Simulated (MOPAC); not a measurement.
# C6H16Sn (SMILES [H][Sn]([CH2]C)([CH2]C)[CH2]C): AM1

What is the electrostatic solvation energy at fixed shape (COSMO, toluene) of C6H16Sn at AM1? 

The calculation is run with MOPAC 23.2.5.

4 further runs of the same task are left out: 1 that didn't finish, 3 set aside as unsound or not needed.

## Step 1: The structure to begin with

C6H16Sn has 23 atoms, charge 0, and is taken as a singlet. As SMILES, `[H][Sn]([CH2]C)([CH2]C)[CH2]C`. The shape comes from GFN2-xTB, which is rough for such elements, and wasn't checked as a minimum. This is one conformer, not always the lowest.

Some bond lengths: Sn1–C3 2.214 Å, C3–C4 1.515 Å, Sn1–C10 2.214 Å, C10–C11 1.515 Å, Sn1–C17 2.215 Å, C17–C18 1.516 Å, Sn1–H2 1.708 Å, C3–H5 1.088 Å, C3–H6 1.089 Å, C4–H7 1.089 Å, C4–H8 1.086 Å, C4–H9 1.086 Å, C10–H12 1.088 Å, C10–H13 1.089 Å, C11–H14 1.089 Å, C11–H15 1.086 Å. Some angles: Sn1–C3–C4 113.9°, C3–Sn1–C10 111.5°, C3–Sn1–C17 112.1°, C10–Sn1–C17 112.0°, Sn1–C10–C11 113.6°, Sn1–C17–C18 113.8°, Sn1–C3–H5 107.7°, Sn1–C3–H6 107.9°, C4–C3–H5 109.8°, C4–C3–H6 110.0°.

## Step 2: Energy and forces at AM1

Input file calc.mop:

```
am1 disp 1scf gradients bonds threads=1 aux(precision=6)
C6H16Sn gradient

Sn    -0.003620 +1    -0.005160 +1     0.298930 +1
H      0.001710 +1    -0.022940 +1     2.007270 +1
C      2.098710 +1     0.226100 +1    -0.354280 +1
C      3.017650 +1    -0.877350 +1     0.129210 +1
H      2.453910 +1     1.187560 +1     0.010230 +1
H      2.108530 +1     0.269200 +1    -1.442320 +1
H      4.036000 +1    -0.688290 +1    -0.207680 +1
H      3.021790 +1    -0.929820 +1     1.213930 +1
H      2.706240 +1    -1.843850 +1    -0.256700 +1
C     -1.242120 +1     1.719360 +1    -0.327810 +1
C     -0.731300 +1     3.051660 +1     0.182090 +1
H     -2.256080 +1     1.552480 +1     0.029820 +1
H     -1.279850 +1     1.726760 +1    -1.416350 +1
H     -1.391430 +1     3.853760 +1    -0.145640 +1
H     -0.694650 +1     3.061900 +1     1.267730 +1
H      0.267170 +1     3.258170 +1    -0.194040 +1
C     -0.872450 +1    -1.933470 +1    -0.359170 +1
C     -2.273440 +1    -2.181930 +1     0.162660 +1
H     -0.208980 +1    -2.729550 +1    -0.027960 +1
H     -0.873080 +1    -1.944370 +1    -1.448080 +1
H     -2.631770 +1    -3.151550 +1    -0.180630 +1
H     -2.288980 +1    -2.178170 +1     1.249060 +1
H     -2.963990 +1    -1.420510 +1    -0.190250 +1
```

On the command line:

```bash
$ mopac calc.mop
```

calc.out:

```text
MOPAC v23.2.5
AM1 CALCULATION RESULTS
[...]
           Empirical Formula: C6 H16 Sn  =    23 atoms
      MOLECULAR POINT GROUP   :   C1
[...]
     SCF FIELD WAS ACHIEVED
[...]
                              SUM =          1.24031 KCAL/MOL = FINAL HEAT OF FORMATION
          TOTAL ENERGY            =      -1053.99959 EV
          ELECTRONIC ENERGY       =      -4948.49776 EV
          CORE-CORE REPULSION     =       3894.49816 EV
          COSMO AREA              =        193.78 SQUARE ANGSTROMS
          COSMO VOLUME            =        199.01 CUBIC ANGSTROMS
          GRADIENT NORM           =        132.83876          =       27.69880 PER ATOM
          IONIZATION POTENTIAL    =          9.139363 EV
          HOMO LUMO ENERGIES (EV) =         -9.139 -0.158
          NO. OF FILLED LEVELS    =         22
          MOLECULAR WEIGHT        =        206.8824         POINT GROUP:  C1
[...]
                             CARTESIAN COORDINATES
   1   Sn       -0.003620000    -0.005160000     0.298930000
   2    H        0.001710000    -0.022940000     2.007270000
   3    C        2.098710000     0.226100000    -0.354280000
   4    C        3.017650000    -0.877350000     0.129210000
   5    H        2.453910000     1.187560000     0.010230000
   6    H        2.108530000     0.269200000    -1.442320000
   7    H        4.036000000    -0.688290000    -0.207680000
   8    H        3.021790000    -0.929820000     1.213930000
   9    H        2.706240000    -1.843850000    -0.256700000
  10    C       -1.242120000     1.719360000    -0.327810000
  11    C       -0.731300000     3.051660000     0.182090000
  12    H       -2.256080000     1.552480000     0.029820000
  13    H       -1.279850000     1.726760000    -1.416350000
[...]
              NET ATOMIC CHARGES AND DIPOLE CONTRIBUTIONS
  ATOM NO.   TYPE          CHARGE      No. of ELECS.   s-Pop       p-Pop
    1         Sn           1.502245        2.4978     1.26494     1.23282
    2          H          -0.357753        1.3578     1.35775
    3          C          -0.533580        4.5336     1.25956     3.27402
    4          C          -0.175607        4.1756     1.20555     2.97005
    5          H           0.077171        0.9228     0.92283
    6          H           0.070151        0.9298     0.92985
    7          H           0.059345        0.9407     0.94065
    8          H           0.062228        0.9378     0.93777
    9          H           0.058519        0.9415     0.94148
   10          C          -0.533721        4.5337     1.25970     3.27402
   11          C          -0.175901        4.1759     1.20570     2.97020
   12          H           0.077207        0.9228     0.92279
[...]
 DIPOLE           X         Y         Z       TOTAL
 POINT-CHG.    -0.004    -0.023     0.314     0.315
 HYBRID        -0.001     0.021    -0.792     0.792
 SUM           -0.005    -0.002    -0.477     0.477
[...]
 * JOB ENDED NORMALLY *
[...]
```

It took 0.06 s on 1 thread of Arm Neoverse N1, shared host.

## Step 3: A single-point energy at AM1 (COSMO toluene)

Input file mol.xyz:

```xyz
23

Sn    -0.003620    -0.005160     0.298930
H      0.001710    -0.022940     2.007270
C      2.098710     0.226100    -0.354280
C      3.017650    -0.877350     0.129210
H      2.453910     1.187560     0.010230
H      2.108530     0.269200    -1.442320
H      4.036000    -0.688290    -0.207680
H      3.021790    -0.929820     1.213930
H      2.706240    -1.843850    -0.256700
C     -1.242120     1.719360    -0.327810
C     -0.731300     3.051660     0.182090
H     -2.256080     1.552480     0.029820
H     -1.279850     1.726760    -1.416350
H     -1.391430     3.853760    -0.145640
H     -0.694650     3.061900     1.267730
H      0.267170     3.258170    -0.194040
C     -0.872450    -1.933470    -0.359170
C     -2.273440    -2.181930     0.162660
H     -0.208980    -2.729550    -0.027960
H     -0.873080    -1.944370    -1.448080
H     -2.631770    -3.151550    -0.180630
H     -2.288980    -2.178170     1.249060
H     -2.963990    -1.420510    -0.190250
```

Input file job.py:

```python
from ase.calculators.mopac import MOPAC
from ase.io import read

atoms = read("mol.xyz")
calc = MOPAC(label="job", method="AM1", task="1SCF GRADIENTS BONDS PRECISE EPS=2.37 THREADS=1 AUX(PRECISION=6)", charge=0)
atoms.calc = calc
energy = atoms.get_potential_energy()
print("E =", round(energy, 6), "eV")
print("forces (eV/A):")
for sym, f in zip(atoms.get_chemical_symbols(), atoms.get_forces()):
    print(f"{sym:2s} {f[0]:10.5f} {f[1]:10.5f} {f[2]:10.5f}")
print("dipole (e A):", atoms.get_dipole_moment().round(4))
print("heat of formation (kcal/mol): %.4f" % (calc.get_final_heat_of_formation() / 0.0433641153))
```

On the command line:

```bash
$ export ASE_MOPAC_COMMAND="mopac PREFIX.mop > /dev/null 2>&1"
$ python job.py
```

What it wrote:

```text
E = -0.011929 eV
forces (eV/A):
Sn   -0.00671   -0.00835    0.20939
H     0.00169    0.00457   -0.27650
C    -0.72587   -1.22036    0.69185
C    -0.98220    1.20945   -0.54251
H     0.26749    0.83180    0.40931
H     0.02033   -0.03199   -0.93756
H     1.07245    0.17927   -0.34182
H     0.03977   -0.02296    1.22384
H    -0.33614   -1.05794   -0.47791
C     1.40878   -0.05019    0.69126
C    -0.56255   -1.43142   -0.56929
H    -0.84700   -0.18343    0.39823
H     0.01918    0.04815   -0.92576
H    -0.67326    0.85051   -0.32814
H    -0.00763    0.02699    1.21194
H     1.07483    0.23064   -0.45952
C    -0.67018    1.23763    0.73518
C     1.51947    0.25877   -0.57937
H     0.59193   -0.64767    0.37894
H    -0.06550    0.01019   -0.93380
H    -0.39320   -1.00885   -0.34617
H    -0.00005   -0.04146    1.20126
H    -0.74562    0.81663   -0.43283
dipole (e A): [-0.0012 -0.     -0.1322]
heat of formation (kcal/mol): -0.2751
```

The calculator wrote job.mop:

```
AM1 1SCF GRADIENTS BONDS PRECISE EPS=2.37 THREADS=1 AUX(PRECISION=6) DISP RELSCF=0.0001 
Title: ASE calculation

 Sn -0.00362 1 -0.00516 1 0.29893 1
 H  0.00171 1 -0.02294 1 2.00727 1
 C  2.09871 1 0.2261 1 -0.35428 1
 C  3.01765 1 -0.87735 1 0.12921 1
 H  2.45391 1 1.18756 1 0.01023 1
 H  2.10853 1 0.2692 1 -1.44232 1
 H  4.036 1 -0.68829 1 -0.20768 1
 H  3.02179 1 -0.92982 1 1.21393 1
 H  2.70624 1 -1.84385 1 -0.2567 1
 C  -1.24212 1 1.71936 1 -0.32781 1
 C  -0.7313 1 3.05166 1 0.18209 1
 H  -2.25608 1 1.55248 1 0.02982 1
 H  -1.27985 1 1.72676 1 -1.41635 1
 H  -1.39143 1 3.85376 1 -0.14564 1
 H  -0.69465 1 3.0619 1 1.26773 1
 H  0.26717 1 3.25817 1 -0.19404 1
 C  -0.87245 1 -1.93347 1 -0.35917 1
 C  -2.27344 1 -2.18193 1 0.16266 1
 H  -0.20898 1 -2.72955 1 -0.02796 1
 H  -0.87308 1 -1.94437 1 -1.44808 1
 H  -2.63177 1 -3.15155 1 -0.18063 1
 H  -2.28898 1 -2.17817 1 1.24906 1
 H  -2.96399 1 -1.42051 1 -0.19025 1
```

Wall time 1.1 s (1 thread of Arm Neoverse N1, shared host).

## Step 4: Outcome

Level: AM1.

| quantity | value |
| --- | --- |
| gas phase: total energy | -38.73377 Eh |
| gas phase: dipole moment | 0.48 D |
| gas phase: HOMO energy | -9.14 eV |
| gas phase: LUMO energy | -0.16 eV |
| gas phase: HOMO–LUMO gap | 8.98 eV |
| gas phase: heat of formation at this unrelaxed shape | 1.2 kcal/mol |
| gas phase: largest force on an atom | 1.643 eV/Å |
| COSMO, toluene: total energy | -38.73619 Eh |
| COSMO, toluene: dipole moment | 0.64 D |
| COSMO, toluene: HOMO energy | -9.08 eV |
| COSMO, toluene: LUMO energy | -0.05 eV |
| COSMO, toluene: HOMO–LUMO gap | 9.03 eV |
| COSMO, toluene: heat of formation at this unrelaxed shape | -0.3 kcal/mol |
| COSMO, toluene: largest force on an atom | 1.650 eV/Å |
| energy change from gas to solvent at fixed shape | -0.066 eV |

What this shows: The solvent model (COSMO, toluene) lowers the energy by 0.07 eV (−6.3 kJ/mol) at the same shape. It holds the electrostatic part alone, without cavity or dispersion terms. The largest force (COSMO, toluene) is 1.65 eV/Å: the shape isn't a stationary point for this species at this level. The largest force (gas phase) is 1.64 eV/Å: the shape isn't a stationary point for this species at this level.
